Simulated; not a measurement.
# Yb2Ti: one candidate of a structure search, part 2 of 2

Where does this trial cell of Yb2Ti go when cell and atoms are let free?

DFT PBE, scalar-relativistic, plane waves, PAW. The steps go on from the part before.

**4. Coarse relaxation, continued**

The end of the coarse run is made exact in the group found at a tolerance of 0.06 Å and reduced to its primitive cell.

File input.yaml:

```yaml
crystal:
  lattice:
    - [5.3149907454, 0.0, 0.0]
    - [-2.6574953727, 4.6029170064, 0.0]
    - [0.0, 0.0, 3.1560500919]
  atoms:
    - { symbol: Yb, position: [0.3333333333, 0.6666666667, 0.5] }
    - { symbol: Yb, position: [0.6666666667, 0.3333333333, 0.5] }
    - { symbol: Ti, position: [0.0, 0.0, 0.0] }
basis:
  ecutwfc: 420
kpoints:
  mp_grid: { grid: [6, 6, 6] }
hamiltonian:
  xc: pbe
scf:
  occupations: { method: gaussian, width: 0.1 }
  lower_state_search: "off"
output:
  forces: true
  stress: true
  eigenvalues: true
relax:
  adjacent_minimum: "off"
  f_tol: 0.04
  max_steps: 70
  cell: { stress_tol: 0.4 }
```

On the command line:

```sh
$ dft run input.yaml --threads 1 --pin off --max-ram 2560MiB --backend cpu --events-out ev --progress --plain --runs-dir out
```

Output, cut to the lines that bear on the results:

```text
Warning: RAYON_NUM_THREADS=1 ignored (pool sized by the plan → 1); use --threads N
[...]
Pseudopotentials: kind: paw
Pseudopotential: Yb, paw, valence charge 24, recommended cutoff 420 eV (normal), Yb.paw
Pseudopotential: Ti, paw, valence charge 12, recommended cutoff 420 eV (normal), Ti.paw
Functional definition: PBE
[...]
Crystal: 3 atoms, lattice volume = 77.211 Å³
Basis set: ecut = 420 eV, 1529 PW (Γ), exchange–correlation on 72×72×48 points (8 copies of the dense FFT grid, shifted against one another)
Bands: 36, of which v1, the nominal top of the filled ones, is band 30 counted from 1 (29 counted from 0)
Symmetry: 24 space group operations
Space group: P6/mmm (ITA 191), of the structure as read, at distance tolerance 4.3e-5 Å
k-points: 28 of 216
[...]
SCF iter   1: F=—  HF=-30088.480342 eV  |F-HF|=—  |Δ(HF+E_count)|=         —  Δρ=6.93e-3  dr2=5.64e-2  ethr=1.77e-3  ⟨swp⟩=5.9  Hψ=4266  notcnv=0
[...]
  atom   2  Yb     0.00000000    -0.00000000     0.00000000
  atom   3  Ti    -0.00000000     0.00000000     0.00000000
[...]
--- Stress (GPa, compression-positive) ---
       -0.053266       0.000000       0.000000
       -0.000000      -0.053266       0.000000
        0.000000       0.000000      -0.005682
  P = ⅓ Tr σ = -0.0374 GPa (-0.374 kbar)
--- Band table (eV; the first three rows and the last of 28) ---
[...]
--- Relaxed structure (2 steps of the walk, 2 accepted, 1 SCFs on fresh bases) ---
  F+E_penalty+E_count = -30088.47546957 eV   max|allowed force component| = 5.397e-18 eV/Å   (the final SCF, on the basis selected at the relaxed cell)
  cell:  # Å, volume = 76.1448 Å³
    - [5.2888980979319555, 0.0, 0.0]
    - [-2.6444490489659778, 4.580320110836271, -7.634836888352022e-19]
    - [0.0, -5.234925511286195e-19, 3.1432527378268595]
  atoms:
    - { symbol: Yb, position: [0.33333333333333337, 0.6666666666666667, 0.5] }
    - { symbol: Yb, position: [0.6666666666666667, 0.33333333333333337, 0.5] }
    - { symbol: Ti, position: [-3.486792436387444e-36, -6.973584872774888e-36, 4.237738031159523e-37] }
```

Run time: 14 s. Hardware: 1 thread of Intel Xeon Platinum 8259CL at 2.50GHz (Skylake/Cascade Lake), shared host; peak memory 0.44 GiB.

Step by step:

| step | E - E(step 1) (eV/cell) | largest force component (eV/Å) | pressure (GPa) | volume (Å³) |
| --- | --- | --- | --- | --- |
| 1 | 0.0000 | 0.0000 | -0.57 | 77.21 |
| 2 | -0.0022 | 0.0000 | -0.04 | 76.14 |
| 3 | -0.0020 | 0.0000 | -0.04 | 76.14 |

Step 1 is the start. Step 3 repeats the geometry before it on a plane-wave basis chosen anew for that cell, so its energy need not be comparable with the rows above.

|  | before | after | change |
| --- | --- | --- | --- |
| a (Å) | 5.315 | 5.289 | -0.5 % |
| b (Å) | 5.315 | 5.289 | -0.5 % |
| c (Å) | 3.156 | 3.143 | -0.4 % |
| volume (Å³/atom) | 25.74 | 25.38 | -1.4 % |
| shortest distance (Å) | 3.069 | 3.054 | -0.5 % |
| space group (0.01 Å) | P6/mmm | P6/mmm | same |

Forces and stress were held to the start's 24 operations: a distortion of lower symmetry was not tested.

**5. Spin check on a coarse mesh**

File input.yaml:

```yaml
crystal:
  lattice:
    - [5.2888980979, 0.0, 0.0]
    - [-2.644449049, 4.5803201108, 0.0]
    - [0.0, 0.0, 3.1432527378]
  atoms:
    - { symbol: Yb, position: [0.3333333333, 0.6666666667, 0.5], spin: 1.0 }
    - { symbol: Yb, position: [0.6666666667, 0.3333333333, 0.5], spin: 1.0 }
    - { symbol: Ti, position: [0.0, 0.0, 0.0], spin: 1.0 }
basis:
  ecutwfc: 420
kpoints:
  mp_grid: { grid: [6, 6, 6] }
hamiltonian:
  xc: pbe
scf:
  occupations: { method: gaussian, width: 0.1 }
  lower_state_search: "off"
output:
  forces: true
  stress: true
  eigenvalues: true
  populations: true
magnetization:
  spin_polarized: true
```

On the command line:

```sh
$ dft run input.yaml --threads 1 --pin off --max-ram 2560MiB --backend cpu --events-out ev --progress --plain --runs-dir out
```

Output, cut to the lines that bear on the results:

```text
[...]
SCF converged after 26 iterations
Magnetization: 1.3391 μB (30.6695 up, 29.3305 down)
Absolute magnetization: 1.4229 μB (∫|ρ↑−ρ↓|, with the PAW one-centre terms)
Spin contamination: 0.0704 ħ² per cell (⟨S²⟩ above its minimum at these occupations)
Per-site moments (μB) at R_I (Å): [(0.023315510291838683, 1.259588030471182), (0.023315510291838603, 1.259588030471182), (0.9040504723721523, 1.2965917543425)]
Free energy (F): -30088.489267 eV
[...]
E sigma→0 (E₀):  -30088.473101 eV
Entropy (-TS):   -0.032332 eV (-10.777 meV/atom)
Fermi energy:    13.083212 eV
[...]
--- Forces (eV/Å), atoms counted from 1 ---
  atom   1  Yb    -0.00000000    -0.00000000     0.00000000
  atom   2  Yb     0.00000000     0.00000000     0.00000000
  atom   3  Ti    -0.00000000     0.00000000     0.00000000
[...]
--- Stress (GPa, compression-positive) ---
        1.205483      -0.000000       0.000000
       -0.000000       1.205483       0.000000
        0.000000       0.000000      -0.019605
  P = ⅓ Tr σ = 0.7971 GPa (7.971 kbar)
--- Band table (eV; the first three rows and the last of 56) ---
[...]
--- Löwdin populations: 3 sites ---
  site symbol       q [e]    m [muB]
     0     Yb     24.3762     0.1230
     1     Yb     24.3762     0.1230
     2     Ti     11.1468     1.0570
  spilling = 0.001680 (of n_electrons = 60.000000)
```

Wall time 23 s (1 thread of Intel Xeon Platinum 8259CL at 2.50GHz (Skylake/Cascade Lake), shared host); peak memory 0.47 GiB.

By site:

```tsv
atom	moment in the atom's sphere (μB)	Löwdin electrons
Yb1	0.02	24.38
Yb2	0.02	24.38
Ti3	0.90	11.15
```

The same cell is solved with trial moments on Ti and Yb. The largest site moment that stays is 0.90 μB and the cell's total 1.34 μB. The workflow keeps spin only above 0.25 μB on a site, so spin is kept from here on.

**6. Final relaxation**

The end of the coarse run is made exact in the group found at a tolerance of 0.06 Å and reduced to its primitive cell.

File input.yaml:

```yaml
crystal:
  lattice:
    - [5.2888980979, 0.0, 0.0]
    - [-2.644449049, 4.5803201108, 0.0]
    - [0.0, 0.0, 3.1432527378]
  atoms:
    - { symbol: Yb, position: [0.3333333333, 0.6666666667, 0.5] }
    - { symbol: Yb, position: [0.6666666667, 0.3333333333, 0.5] }
    - { symbol: Ti, position: [0.0, 0.0, 0.0], spin: 0.99 }
basis:
  ecutwfc: 420
kpoints:
  mp_grid: { grid: [12, 12, 14] }
hamiltonian:
  xc: pbe
scf:
  occupations: { method: gaussian, width: 0.1 }
output:
  forces: true
  stress: true
  eigenvalues: true
  populations: true
magnetization:
  spin_polarized: true
relax:
  adjacent_minimum: "off"
  f_tol: 0.01
  max_steps: 80
  cell: { stress_tol: 0.05 }
```

On the command line:

```sh
$ dft run input.yaml --threads 1 --pin off --max-ram 2560MiB --backend cpu --events-out ev --progress --plain --runs-dir out
```

Output, cut to the lines that bear on the results:

```text
Warning: RAYON_NUM_THREADS=1 ignored (pool sized by the plan → 1); use --threads N
Yb: projections on atomic orbitals take those of the free atom [Kr 4d10] 4f14 5s2 5p6 5d0 6s2, of charge +0.00 (hamiltonian.pseudopotentials.projection_atoms); the dataset's partial waves leave at most 1.5e-4 of an orbital's norm unspanned inside its sphere
[...]
Pseudopotentials: kind: paw
Pseudopotential: Yb, paw, valence charge 24, recommended cutoff 420 eV (normal), Yb.paw
Pseudopotential: Ti, paw, valence charge 12, recommended cutoff 420 eV (normal), Ti.paw
Functional definition: PBE
[...]
Crystal: 3 atoms, lattice volume = 76.145 Å³
Basis set: ecut = 420 eV, 1493 PW (Γ), exchange–correlation on 72×72×48 points (8 copies of the dense FFT grid, shifted against one another)
Bands: 37, of which v1, the nominal top of the filled ones, is band 30 counted from 1 (29 counted from 0)
Symmetry: 24 space group operations
[...]
       -0.000000       0.011392      -0.000000
        0.000000      -0.000000       0.006620
  P = ⅓ Tr σ = 0.0098 GPa (0.098 kbar)
--- Band table (eV; the first three rows and the last of 304) ---
[...]
--- Relaxed structure (3 steps of the walk, 3 accepted, 1 SCFs on fresh bases) ---
  F+E_penalty+E_count = -30088.50429937 eV   max|allowed force component| = 5.204e-18 eV/Å   (the final SCF, on the basis selected at the relaxed cell)
  cell:  # Å, volume = 78.4240 Å³
    - [5.367202613637224, 2.929506449531784e-11, 0.0]
    - [-2.683601306843982, 4.648133810653425, 0.0]
    - [0.0, 0.0, 3.143564851594587]
  atoms:
    - { symbol: Yb, position: [0.33333333333333326, 0.6666666666666664, 0.49999999999999994] }
    - { symbol: Yb, position: [0.6666666666666665, 0.3333333333333332, 0.49999999999999994] }
    - { symbol: Ti, position: [5.438430469723452e-35, 1.8395970811490136e-35, 0.0] }
--- Löwdin populations: 3 sites ---
  site symbol       q [e]    m [muB]
     0     Yb     24.3681     0.1625
     1     Yb     24.3681     0.1625
     2     Ti     11.1515     1.3686
  spilling = 0.001872 (of n_electrons = 60.000000)
```

Wall time 5.3 min (1 thread of Intel Xeon Platinum 8259CL at 2.50GHz (Skylake/Cascade Lake), shared host); peak memory 0.9 GiB.

Relaxation path:

```csv
step,energy from step 1 (eV/cell),largest force component (eV/Å),pressure (GPa),volume (Å³)
1,0.0000,0.0000,0.98,76.14
2,-0.0091,0.0000,0.20,77.94
3,-0.0094,0.0000,0.01,78.42
4,-0.0098,0.0000,0.01,78.42
```

Step 1 is the start. Step 4 repeats the geometry before it on a plane-wave basis chosen anew for that cell, so its energy need not be comparable with the rows above.

|  | before | after | change |
| --- | --- | --- | --- |
| a (Å) | 5.289 | 5.367 | +1.5 % |
| b (Å) | 5.289 | 5.367 | +1.5 % |
| c (Å) | 3.143 | 3.144 | 0.0 % |
| volume (Å³/atom) | 25.38 | 26.14 | +3.0 % |
| shortest distance (Å) | 3.054 | 3.099 | +1.5 % |
| space group (0.01 Å) | P6/mmm | P6/mmm | same |

The run keeps the 24 symmetry operations of the start, so it could not have lowered the symmetry.

Per atom:

```tsv
atom	moment in the atom's sphere (μB)	Löwdin electrons
Yb1	0.03	24.37
Yb2	0.03	24.37
Ti3	1.16	11.15
```

**7. What came out**

This closing draws on all 2 parts. Changes of volume or cell count from the first structure of part 1.

```
                              quantity                                                                       value
symmetry at the end (tolerance 0.05 Å)                                                space group P6/mmm (No. 191)
                     conventional cell  a = 5.367 Å, b = 5.367 Å, c = 3.144 Å, α = 90.00°, β = 90.00°, γ = 120.00°
                                volume                                                               26.14 Å³/atom
              energy over the elements                                                               +0.41 eV/atom
                       gap on the mesh                                                                none (metal)
                          total moment                                                                1.74 μB/cell
```

What this shows: The space group P6/mmm (No. 191) is kept, and the volume per atom grows by 40.7 % from the first guess. With a positive formation energy it can't be a ground state. No finished test with a distortion of lower symmetry is shown, so the end may be a saddle point. Spin-orbit coupling is left out for Yb. Where the f shell of Ce or Yb is open, it has no Hubbard U here, which places its levels poorly. Other magnetic orders were not searched.
